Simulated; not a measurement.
# C2H6AlNO: geometry optimisation

Aim: relax C2H6AlNO at this level.

Computed with an electronic-structure code. Level: RKS PBE-D4/def2-SVP.

### 1 Starting geometry

SMILES `O[CH]1C[NH][AlH]1`, 11 atoms, charge 0, spin multiplicity 1.

Atoms are counted from 1 here; the program's logs count them from 0.

Bond lengths: O1–C2 1.428 Å, O1–H6 0.973 Å, C2–C3 1.559 Å, C2–Al5 2.028 Å, C2–H7 1.118 Å, C3–N4 1.475 Å, C3–H8 1.117 Å, C3–H9 1.116 Å, N4–Al5 1.789 Å, N4–H10 1.021 Å, Al5–H11 1.604 Å. Angles: C2–O1–H6 107.0°, O1–C2–C3 109.9°, O1–C2–Al5 122.5°, O1–C2–H7 110.9°, C3–C2–Al5 83.8°, C3–C2–H7 109.7°, Al5–C2–H7 116.0°, C2–C3–N4 103.7°, C2–C3–H8 112.2°, C2–C3–H9 107.5°, N4–C3–H8 112.6°, N4–C3–H9 113.5°, H8–C3–H9 107.4°, C3–N4–Al5 95.3°, C3–N4–H10 117.7°, Al5–N4–H10 147.0°, C2–Al5–N4 77.1°, C2–Al5–H11 150.2° and more.

As a file:

```xyz
11
charge 0, multiplicity 1
O    -1.6860    0.5373    0.9147
C    -0.5330    0.6849    0.0858
C     0.6886   -0.0261    0.7436
N     1.1660   -0.9440   -0.3070
Al   -0.1409   -0.5589   -1.4671
H    -2.4304    0.9489    0.4419
H    -0.2954    1.7649   -0.0796
H     1.4733    0.6990    1.0683
H     0.3196   -0.5490    1.6574
H     2.0092   -1.4870   -0.1158
H    -0.5055   -1.1268   -2.9217
```

### 2 Relaxation

Input file input.yaml:

```yaml
crystal:
  periodic: [false, false, false]
  atoms:
    - { symbol: O, position_ang: [-1.686025, 0.537261, 0.914737] }
    - { symbol: C, position_ang: [-0.532953, 0.684908, 0.085775] }
    - { symbol: C, position_ang: [0.688596, -0.026077, 0.743587] }
    - { symbol: "N", position_ang: [1.16597, -0.944031, -0.306979] }
    - { symbol: Al, position_ang: [-0.140854, -0.558947, -1.467113] }
    - { symbol: H, position_ang: [-2.430446, 0.948908, 0.441946] }
    - { symbol: H, position_ang: [-0.295379, 1.764883, -0.079584] }
    - { symbol: H, position_ang: [1.473291, 0.698993, 1.068315] }
    - { symbol: H, position_ang: [0.319635, -0.548989, 1.657394] }
    - { symbol: H, position_ang: [2.009163, -1.486993, -0.115844] }
    - { symbol: H, position_ang: [-0.505497, -1.126815, -2.921735] }
basis:
  gaussian: { orbitals: def2-SVP }
hamiltonian:
  xc: pbe
  dispersion: d4
output:
  forces: true
relax:
  f_tol: 0.003
  max_steps: 120
```

Command:

```bash
> dft run input.yaml --threads 1 --pin off --max-ram 2560MiB --backend cpu --events-out ev --progress --plain --runs-dir out
```

Log:

```text
Warning: RAYON_NUM_THREADS=1 ignored (pool sized by the plan → 1); use --threads N
The last accepted step is kept in <dir> (removed where the run ends without a failure and the disk answers)
Engine: dft, aarch64-unknown-linux-gnu
Functional definition: PBE
  parameter kappa = 0.804
  parameter beta = 0.06672455060314922
  exchange = pbe_x(kappa = kappa, mu = beta*pi^2/3)
  correlation = pbe_c(beta = beta)
1172 factors; their error is unknown
mean field evaluation 1: about -12273.7746 eV, gradient 7.8e1 eV
mean field evaluation 2: about -12182.4025 eV, gradient 1.8e2 eV
mean field evaluation 4: about -12286.8701 eV, gradient 2.4e1 eV
mean field evaluation 8: about -12288.2189 eV, gradient 2.1e-1 eV
mean field evaluation 16: about -12288.1525 eV, gradient 2.7e-3 eV
mean field -12288.15249038 eV, -451.5812748125 hartree, gradient 2.2e-5 eV, S^2 0.000000; 0 other end points of the search recorded, 0 dependent functions left out
the calculation of the forces begins
reference -12288.15252957 eV, -451.5812762529 hartree; 23, 23 occupied and 81, 81 virtual orbitals, 1172 factors
relax step   1: F+E_penalty+E_count = -12288.36920438 eV  Δ(F+E_penalty+E_count) = +0.000e0 eV  max|allowed force component| = 2.134e-2 eV/Å  Δτ_max = 0.0000 Å  (30 SCF iters, accepted)
these checks for a lower state are left out or cut short: starts, cluster_reference, orbital_swaps, neighbouring_geometries, increment
1172 factors; their error is unknown
mean field -12288.15264562 eV, -451.5812805173 hartree, gradient 1.2e-5 eV, S^2 0.000000; 0 other end points of the search recorded, 0 dependent functions left out
the calculation of the forces begins
reference -12288.15268481 eV, -451.5812819578 hartree; 23, 23 occupied and 81, 81 virtual orbitals, 1172 factors
relax step   2: F+E_penalty+E_count = -12288.36939745 eV  Δ(F+E_penalty+E_count) = -1.931e-4 eV  max|allowed force component| = 1.901e-2 eV/Å  Δτ_max = 0.0083 Å  (32 SCF iters, accepted)
these checks for a lower state are left out or cut short: starts, cluster_reference, orbital_swaps, neighbouring_geometries, increment
1172 factors; their error is unknown
mean field evaluation 32: about -12288.1530 eV, gradient 2.4e-3 eV
mean field -12288.15300940 eV, -451.5812938860 hartree, gradient 1.2e-5 eV, S^2 0.000000; 0 other end points of the search recorded, 0 dependent functions left out
the calculation of the forces begins
reference -12288.15304862 eV, -451.5812953276 hartree; 23, 23 occupied and 81, 81 virtual orbitals, 1172 factors
relax step   3: F+E_penalty+E_count = -12288.37004572 eV  Δ(F+E_penalty+E_count) = -6.483e-4 eV  max|allowed force component| = 3.840e-2 eV/Å  Δτ_max = 0.0543 Å  (31 SCF iters, accepted)
these checks for a lower state are left out or cut short: starts, cluster_reference, orbital_swaps, neighbouring_geometries, increment
1172 factors; their error is unknown
mean field -12288.15300872 eV, -451.5812938612 hartree, gradient 1.1e-5 eV, S^2 0.000000; 0 other end points of the search recorded, 0 dependent functions left out
the calculation of the forces begins
reference -12288.15304794 eV, -451.5812953027 hartree; 23, 23 occupied and 81, 81 virtual orbitals, 1172 factors
relax step   4: F+E_penalty+E_count = -12288.37010874 eV  Δ(F+E_penalty+E_count) = -6.303e-5 eV  max|allowed force component| = 2.241e-2 eV/Å  Δτ_max = 0.0158 Å  (32 SCF iters, accepted)
these checks for a lower state are left out or cut short: starts, cluster_reference, orbital_swaps, neighbouring_geometries, increment
1172 factors; their error is unknown
mean field -12288.15309046 eV, -451.5812968651 hartree, gradient 1.1e-5 eV, S^2 0.000000; 0 other end points of the search recorded, 0 dependent functions left out
the calculation of the forces begins
reference -12288.15312969 eV, -451.5812983068 hartree; 23, 23 occupied and 81, 81 virtual orbitals, 1172 factors
relax step   5: F+E_penalty+E_count = -12288.37018982 eV  Δ(F+E_penalty+E_count) = -8.108e-5 eV  max|allowed force component| = 5.630e-3 eV/Å  Δτ_max = 0.0065 Å  (33 SCF iters, accepted)
these checks for a lower state are left out or cut short: starts, cluster_reference, orbital_swaps, neighbouring_geometries, increment
1172 factors; their error is unknown
mean field -12288.15307850 eV, -451.5812964257 hartree, gradient 8.3e-6 eV, S^2 0.000000; 0 other end points of the search recorded, 0 dependent functions left out
the calculation of the forces begins
reference -12288.15311774 eV, -451.5812978676 hartree; 23, 23 occupied and 81, 81 virtual orbitals, 1172 factors
relax step   6: F+E_penalty+E_count = -12288.37019597 eV  Δ(F+E_penalty+E_count) = -6.150e-6 eV  max|allowed force component| = 1.619e-3 eV/Å  Δτ_max = 0.0019 Å  (23 SCF iters, accepted)
1172 factors; their error is unknown
mean field evaluation 64: about -12288.2195 eV, gradient 2.1e-1 eV
mean field -12288.15307850 eV, -451.5812964257 hartree, gradient 8.2e-6 eV, S^2 0.000000; 1 other end points of the search recorded, 0 dependent functions left out
the calculation of the forces begins
reference -12288.15311774 eV, -451.5812978676 hartree; 23, 23 occupied and 81, 81 virtual orbitals, 1172 factors
Total energy: -12288.37023520 eV, -451.5892767873 hartree
Atom 0 at    -1.683217     0.505941     0.897048 Å, force    -0.001096    -0.000961     0.001203 eV/Å
Atom 1 at    -0.521161     0.702715     0.085557 Å, force     0.001020     0.000951    -0.001619 eV/Å
Atom 2 at     0.700080    -0.011947     0.739755 Å, force     0.000453    -0.001024    -0.001185 eV/Å
Atom 3 at     1.149513    -0.962183    -0.295846 Å, force    -0.001133     0.000613    -0.000207 eV/Å
Atom 4 at    -0.133624    -0.538802    -1.467743 Å, force     0.001549     0.000067     0.001597 eV/Å
Atom 5 at    -2.434437     0.890620     0.412241 Å, force     0.000482     0.000437    -0.000160 eV/Å
Atom 6 at    -0.304002     1.790869    -0.044152 Å, force    -0.000511    -0.000294     0.000060 eV/Å
Atom 7 at     1.498844     0.711625     1.032081 Å, force    -0.000023     0.000057     0.000103 eV/Å
Atom 8 at     0.341012    -0.507987     1.672058 Å, force     0.000088    -0.000099     0.000182 eV/Å
Atom 9 at     1.967950    -1.537271    -0.090862 Å, force    -0.000678     0.000414     0.000096 eV/Å
Atom 10 at    -0.515457    -1.100478    -2.919638 Å, force    -0.000152    -0.000160    -0.000071 eV/Å
Dipole moment:     0.036417     0.104854    -0.151390 e Å
```

It took 31 s on 1 thread of Arm Neoverse V1, shared host; peak memory 0.15 GiB.

Step by step:

| step | energy from step 1 (eV) | largest force component (eV/Å) |
| --- | --- | --- |
| 1 | 0.0000 | 0.0213 |
| 2 | -0.0002 | 0.0190 |
| 3 | -0.0008 | 0.0384 |
| 4 | -0.0009 | 0.0224 |
| 5 | -0.0010 | 0.0056 |
| 6 | -0.0010 | 0.0016 |

Bonds that changed most:

```
   bond  before (Å)  after (Å)  change (Å)
  O1–C2       1.428      1.431      +0.003
 C2–Al5       2.028      2.026      -0.002
  C3–N4       1.475      1.476      +0.001
  C2–H7       1.118      1.117      -0.001
 N4–Al5       1.789      1.789      -0.001
Al5–H11       1.604      1.603      -0.001
  C3–H9       1.116      1.115      -0.000
 N4–H10       1.021      1.021      +0.000
```

### 3 Summary of results

```
             quantity      value
        energy gained  0.0010 eV
root mean square move    0.042 Å
        dipole moment     0.90 D
```

Bond lengths: O1–C2 1.431 Å, O1–H6 0.973 Å, C2–C3 1.559 Å, C2–Al5 2.026 Å, C2–H7 1.117 Å, C3–N4 1.476 Å, C3–H8 1.117 Å, C3–H9 1.115 Å, N4–Al5 1.789 Å, N4–H10 1.021 Å, Al5–H11 1.603 Å. Angles: C2–O1–H6 106.9°, O1–C2–C3 109.6°, O1–C2–Al5 120.4°, O1–C2–H7 111.0°, C3–C2–Al5 83.7°, C3–C2–H7 110.1°, Al5–C2–H7 118.1°, C2–C3–N4 103.8°, C2–C3–H8 111.9°, C2–C3–H9 107.6°, N4–C3–H8 112.5°, N4–C3–H9 113.5°, H8–C3–H9 107.4°, C3–N4–Al5 95.1°, C3–N4–H10 117.8°, Al5–N4–H10 147.1°, C2–Al5–N4 77.3°, C2–Al5–H11 149.7° and more. No frequencies were computed here.
